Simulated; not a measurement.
# C2H9AlSi2: molecular dynamics, part 2 of 2

Purpose: to follow the molecule's vibrations and see whether its bonds hold. The start is relaxed first. Runs: 400 steps of 0.5 fs under a Langevin thermostat at 200 K; 400 steps of 1 fs at constant energy, with velocities drawn for 1000 K. SMILES of the start: C[SiH2][Al]1[CH2][SiH2]1.

RHF/STO-3G. Earlier steps stand in the parts before.

### 9 More of the same log: dynamics from the start

The log, continued, cut to the lines that bear on the results:

```text
md step    80: t =    80.00 fs  T =   410.2 K  F+E_penalty+E_count = -24223.80652471 eV  E_kin = 0.636271 eV  conserved = -24223.17025342 eV  (18 SCF iters)
[...]
md step   106: t =   106.00 fs  T =   544.8 K  F+E_penalty+E_count = -24224.02336284 eV  E_kin = 0.845102 eV  conserved = -24223.17826131 eV  (17 SCF iters)
[...]
md step   132: t =   132.00 fs  T =   648.2 K  F+E_penalty+E_count = -24224.17866768 eV  E_kin = 1.005497 eV  conserved = -24223.17317088 eV  (18 SCF iters)
[...]
md step   158: t =   158.00 fs  T =   733.6 K  F+E_penalty+E_count = -24224.31242959 eV  E_kin = 1.137956 eV  conserved = -24223.17447334 eV  (18 SCF iters)
[...]
md step   184: t =   184.00 fs  T =   490.9 K  F+E_penalty+E_count = -24223.91785524 eV  E_kin = 0.761462 eV  conserved = -24223.15639347 eV  (18 SCF iters)
md step   185: t =   185.00 fs  T =   614.6 K  F+E_penalty+E_count = -24224.13041868 eV  E_kin = 0.953363 eV  conserved = -24223.17705539 eV  (18 SCF iters)
```

### 10 More of the same log: dynamics from the start

The log, continued, cut to the lines that bear on the results:

```text
md step   186: t =   186.00 fs  T =   589.3 K  F+E_penalty+E_count = -24224.07741222 eV  E_kin = 0.914107 eV  conserved = -24223.16330557 eV  (18 SCF iters)
[...]
md step   207: t =   207.00 fs  T =   401.5 K  F+E_penalty+E_count = -24223.78730220 eV  E_kin = 0.622759 eV  conserved = -24223.16454303 eV  (18 SCF iters)
[...]
md step   228: t =   228.00 fs  T =   468.8 K  F+E_penalty+E_count = -24223.88394798 eV  E_kin = 0.727110 eV  conserved = -24223.15683778 eV  (18 SCF iters)
[...]
md step   249: t =   249.00 fs  T =   577.9 K  F+E_penalty+E_count = -24224.04435934 eV  E_kin = 0.896417 eV  conserved = -24223.14794265 eV  (19 SCF iters)
[...]
md step   399: t =   399.00 fs  T =   373.8 K  F+E_penalty+E_count = -24223.73585485 eV  E_kin = 0.579735 eV  conserved = -24223.15611973 eV  (18 SCF iters)
[...]
Atom 6 at    -3.365539    -0.665059    -1.695459 Å, force     0.405751     1.055492     0.814994 eV/Å
Atom 7 at    -2.897884     0.755756    -0.673597 Å, force    -1.721816     1.465980     1.719048 eV/Å
Atom 8 at    -0.898122    -1.665352    -1.859076 Å, force     0.656129    -0.120106     1.448747 eV/Å
Atom 9 at    -1.839366    -2.212848     0.059757 Å, force    -0.613063    -1.022182     1.311021 eV/Å
Atom 10 at     3.178814     0.240806    -0.444183 Å, force    -2.049888    -0.640179     2.300736 eV/Å
Atom 11 at     3.035351    -0.715727     1.065426 Å, force     0.030467     0.006351     0.210793 eV/Å
Atom 12 at     1.887194     2.651580     0.870011 Å, force     0.568643     2.413415    -1.222885 eV/Å
Atom 13 at     1.970088     1.489986     2.714098 Å, force     0.534574    -0.033557     2.020932 eV/Å
Dipole moment:    -0.233801    -0.166867     0.143578 e Å
Checks for a lower state left out: stability, starts, cluster_reference, orbital_swaps, neighbouring_geometries, increment
```

Wall time 6.6 min (1 thread of Arm Neoverse V1, shared host); peak memory 0.095 GiB.

### 11 What the atoms did

One step in 16; energies are changes from step 0:

| time (fs) | T (K) | potential energy change (meV/atom) | total energy change (meV/atom) |
| --- | --- | --- | --- |
| 0.0 | 1000 | 0.0 | 0.00 |
| 16.0 | 437 | 65.5 | 3.14 |
| 32.0 | 430 | 66.7 | 3.52 |
| 48.0 | 390 | 69.2 | 1.65 |
| 64.0 | 542 | 54.0 | 3.31 |
| 80.0 | 410 | 67.1 | 1.71 |
| 96.0 | 489 | 59.7 | 3.07 |
| 112.0 | 325 | 78.7 | 3.90 |
| 128.0 | 781 | 25.4 | 1.06 |
| 144.0 | 421 | 66.9 | 2.80 |
| 160.0 | 560 | 52.3 | 3.52 |
| 176.0 | 546 | 51.3 | 1.07 |
| 192.0 | 502 | 58.8 | 3.63 |
| 208.0 | 379 | 71.1 | 2.30 |
| 224.0 | 559 | 50.9 | 2.04 |
| 240.0 | 330 | 77.3 | 3.16 |
| 256.0 | 501 | 57.9 | 2.56 |
| 272.0 | 379 | 71.8 | 3.01 |
| 288.0 | 703 | 35.7 | 2.76 |
| 304.0 | 627 | 42.6 | 1.29 |
| 320.0 | 550 | 52.4 | 2.55 |
| 336.0 | 341 | 76.5 | 3.54 |
| 352.0 | 528 | 54.3 | 2.03 |
| 368.0 | 506 | 57.0 | 2.31 |
| 384.0 | 501 | 57.8 | 2.52 |
| 400.0 | 338 | 77.2 | 3.77 |

time (fs), T (K) and a bar:
```
      0.0       1000 ##############################
     17.0        653 ###############
     35.0        801 #####################
     52.0        539 ##########
     70.0        672 ################
     87.0        569 ###########
    104.0        456 #######
    122.0        575 ############
    139.0        380 ###
    157.0        633 ##############
    174.0        305 
    191.0        532 ##########
    209.0        326 #
    226.0        452 ######
    243.0        373 ###
    261.0        427 #####
    278.0        571 ###########
    296.0        397 ####
    313.0        546 ##########
    330.0        336 #
    348.0        599 #############
    365.0        435 ######
    383.0        463 #######
    400.0        338 #
```

Maxima of the velocity power spectrum (cm⁻¹, relative height; resolution about 170 cm⁻¹): 210 (17), 540 (100), 940 (64), 1170 (26), 1860 (39), 2860 (86), 3790 (80).

### 12 Snapshots as a file

Extended XYZ, with forces in eV/Å:

```xyz
14
time_fs=57.0 T=673 dE=0.5249
C    -2.492    0.003   -1.149   -0.242    0.088   -1.508
Si   -1.118   -1.167   -0.648   -0.856   -1.014   -0.866
Al    0.520   -0.123    0.447    1.312    0.465   -0.269
C     2.404   -0.083    0.394   -0.655    1.212   -0.046
Si    1.709    1.453    1.376    1.388    0.129    0.506
H    -2.183    0.769   -1.866    0.414   -0.049    0.741
H    -3.335   -0.457   -1.707    0.591    0.068    1.522
H    -2.787    0.490   -0.221   -0.744    0.047   -0.611
H    -0.795   -2.098   -1.722    0.026    0.776    0.585
H    -1.677   -1.970    0.372   -0.394   -0.443    0.144
H     2.927    0.079   -0.534   -0.275    0.451   -0.293
H     3.011   -0.786    0.903    0.284   -0.519    1.083
H     1.974    2.754    0.729   -0.212   -1.181    0.603
H     2.196    1.505    2.784   -0.635   -0.029   -1.592
14
time_fs=114.0 T=412 dE=0.9418
C    -2.534    0.009   -1.254    1.217    1.580   -0.497
Si   -1.189   -1.177   -0.607   -1.607   -0.075   -0.837
Al    0.618   -0.176    0.396   -0.496    0.255   -0.317
C     2.447    0.046    0.430    2.884   -2.134   -0.573
Si    1.712    1.447    1.410    0.895    1.471    1.788
H    -2.288    0.875   -1.913    0.343   -1.106    0.989
H    -3.212   -0.569   -1.841   -0.855   -0.474   -0.044
H    -3.047    0.419   -0.383   -0.097   -0.175   -0.511
H    -1.264   -2.347   -1.502    0.962    1.142    0.608
H    -1.972   -1.620    0.468   -0.017   -0.683    0.926
H     2.950    0.263   -0.497   -0.355    0.593   -0.484
H     3.179   -0.664    0.878   -1.363    0.886    0.242
H     2.031    2.791    0.831   -0.420   -1.577    0.755
H     2.266    1.375    2.825   -1.092    0.298   -2.045
14
time_fs=171.0 T=351 dE=1.0380
C    -2.440   -0.043   -1.264   -1.504    0.052    1.307
Si   -1.210   -1.222   -0.530    0.531   -1.735   -0.612
Al    0.580   -0.033    0.200    0.758    0.746   -0.059
C     2.431    0.003    0.429    1.947    0.466   -2.370
Si    1.707    1.406    1.479   -0.037    0.155    1.130
H    -1.973    0.563   -1.991    0.154    0.309   -1.682
H    -3.480   -0.342   -1.563    1.904    0.091    0.258
H    -2.532    0.653   -0.441   -0.751    0.191    0.118
H    -1.127   -2.575   -1.153    0.125    1.773    0.407
H    -1.602   -1.473    0.786   -1.082   -0.588    0.756
H     3.102    0.282   -0.433   -1.567    0.260    1.146
H     2.986   -0.809    0.822    0.104   -0.771    1.294
H     2.227    2.754    1.171   -0.475   -1.269    0.220
H     1.859    1.174    2.957   -0.107    0.319   -1.912
14
time_fs=229.0 T=522 dE=0.7679
C    -2.610   -0.155   -1.331   -0.395    0.782    1.774
Si   -1.176   -1.113   -0.557   -1.697   -1.429   -1.061
Al    0.627   -0.043    0.267   -0.040    0.078   -0.207
C     2.473   -0.005    0.418   -0.978   -0.428    1.535
Si    1.717    1.377    1.495    1.237    0.576    1.113
H    -2.551    0.086   -2.378   -0.190    0.027   -0.282
H    -3.514   -0.714   -1.083    0.362   -0.341   -1.057
H    -2.816    0.759   -0.742    0.858   -0.333   -0.914
H    -1.069   -2.434   -1.262    0.240    1.800    0.789
H    -1.923   -1.390    0.601    0.215   -0.738    0.955
H     3.048    0.267   -0.386    1.333    1.229   -2.381
H     3.024   -0.802    0.862   -0.012   -0.465    0.857
H     2.138    2.711    1.056   -0.324   -0.965    0.313
H     2.110    1.219    2.919   -0.610    0.207   -1.433
14
time_fs=286.0 T=758 dE=0.3959
C    -2.555   -0.132   -1.352    1.118   -0.877   -0.742
Si   -1.192   -1.165   -0.529   -0.669   -1.121   -3.233
Al    0.537   -0.004    0.318    1.540    0.652    0.200
C     2.439   -0.028    0.388   -0.704    1.775   -1.743
Si    1.787    1.395    1.472   -0.389   -1.063   -0.004
H    -2.109    0.534   -2.101   -0.561   -0.247    0.449
H    -3.360   -0.699   -1.820    0.682   -0.203   -0.061
H    -3.033    0.425   -0.608   -0.758    1.587    1.136
H    -0.906   -2.170   -1.615    0.129    1.205    1.755
H    -1.744   -1.862    0.542   -0.602   -0.652    0.696
H     3.041    0.258   -0.487   -0.740   -0.015    0.567
H     2.960   -0.805    0.841    0.863   -1.554    1.255
H     2.219    2.680    1.109    0.155    0.601   -0.355
H     2.093    1.236    2.853   -0.062   -0.089    0.079
14
time_fs=343.0 T=485 dE=0.8395
C    -2.482   -0.081   -1.311    1.004    2.478    1.862
Si   -1.224   -1.210   -0.554    2.365   -0.573   -2.514
Al    0.526   -0.023    0.386   -0.122   -0.431   -0.027
C     2.417   -0.022    0.383    1.510   -2.191    1.161
Si    1.781    1.420    1.424   -1.026   -1.922   -0.401
H    -1.960    0.762   -1.735    0.459   -0.033   -0.605
H    -3.092   -0.455   -2.121   -0.894   -0.216    0.892
H    -2.925    0.442   -0.417   -1.033   -1.423   -1.933
H    -0.577   -1.982   -1.668   -0.971    0.825    1.388
H    -1.875   -2.151    0.230   -0.484   -0.729    0.881
H     2.994    0.211   -0.500   -0.131    0.145   -0.157
H     3.014   -0.838    0.940   -1.617    1.977   -1.190
H     2.131    2.654    1.001    0.622    2.271   -0.977
H     2.157    1.334    2.744    0.318   -0.179    1.620
14
time_fs=400.0 T=338 dE=1.0803
C    -2.573    0.000   -1.299    2.290   -1.833   -1.885
Si   -1.204   -1.137   -0.516   -0.663    1.179   -4.713
Al    0.651   -0.167    0.370   -1.070    0.058   -0.052
C     2.491   -0.004    0.463    2.954    0.295   -2.691
Si    1.683    1.426    1.384   -1.095   -1.851   -0.250
H    -2.162    0.548   -2.179   -0.227   -0.973    0.988
H    -3.365   -0.665   -1.696    0.406    1.056    0.815
H    -2.898    0.756   -0.674   -1.722    1.466    1.719
H    -0.898   -1.665   -1.859    0.656   -0.120    1.449
H    -1.839   -2.213    0.060   -0.613   -1.022    1.311
H     3.179    0.241   -0.444   -2.050   -0.640    2.301
H     3.035   -0.716    1.065    0.030    0.006    0.211
H     1.887    2.652    0.870    0.569    2.413   -1.223
H     1.970    1.490    2.714    0.535   -0.034    2.021
```

On run 2: The temperature starts at 1000 K and averages 493 K in the second half, where it ranges from 270 to 814 K; a mean near half the start is what vibrations about a minimum give, since they share energy equally between motion and strain. The total energy strays from its start by at most 4.54 meV/atom, 8.2 % of the mean kinetic energy, which is poor: the step of 1 fs is too long for the fastest motion. The bonds all hold.

### 13 Outcome

What follows sums up all 2 parts.

```
                                 quantity                                    value
                  relaxation of the start                  9 moves, 1.784 eV lower
                            run 1: length                      400 steps of 0.5 fs
  run 1: temperature, first and last step                            186 and 147 K
          run 1: temperature, second half             mean 173 K, from 82 to 244 K
     run 1: potential energy, second half  +20 meV/atom from this run's first step
            run 1: bonds formed or broken                                        0
                            run 2: length                        400 steps of 1 fs
  run 2: temperature, first and last step                           1000 and 338 K
          run 2: temperature, second half            mean 493 K, from 270 to 814 K
     run 2: potential energy, second half  +59 meV/atom from this run's first step
run 2: largest change of the total energy                            4.54 meV/atom
            run 2: bonds formed or broken                                        0
```

In words: Mean temperatures of the second halves: 173 K, 493 K. No bond formed or broke in any run. Averages from a run of 400 fs with 14 atoms are rough. The nuclei move classically, without zero-point motion, which matters most for hydrogen. In so small a basis the energies are only a sketch.
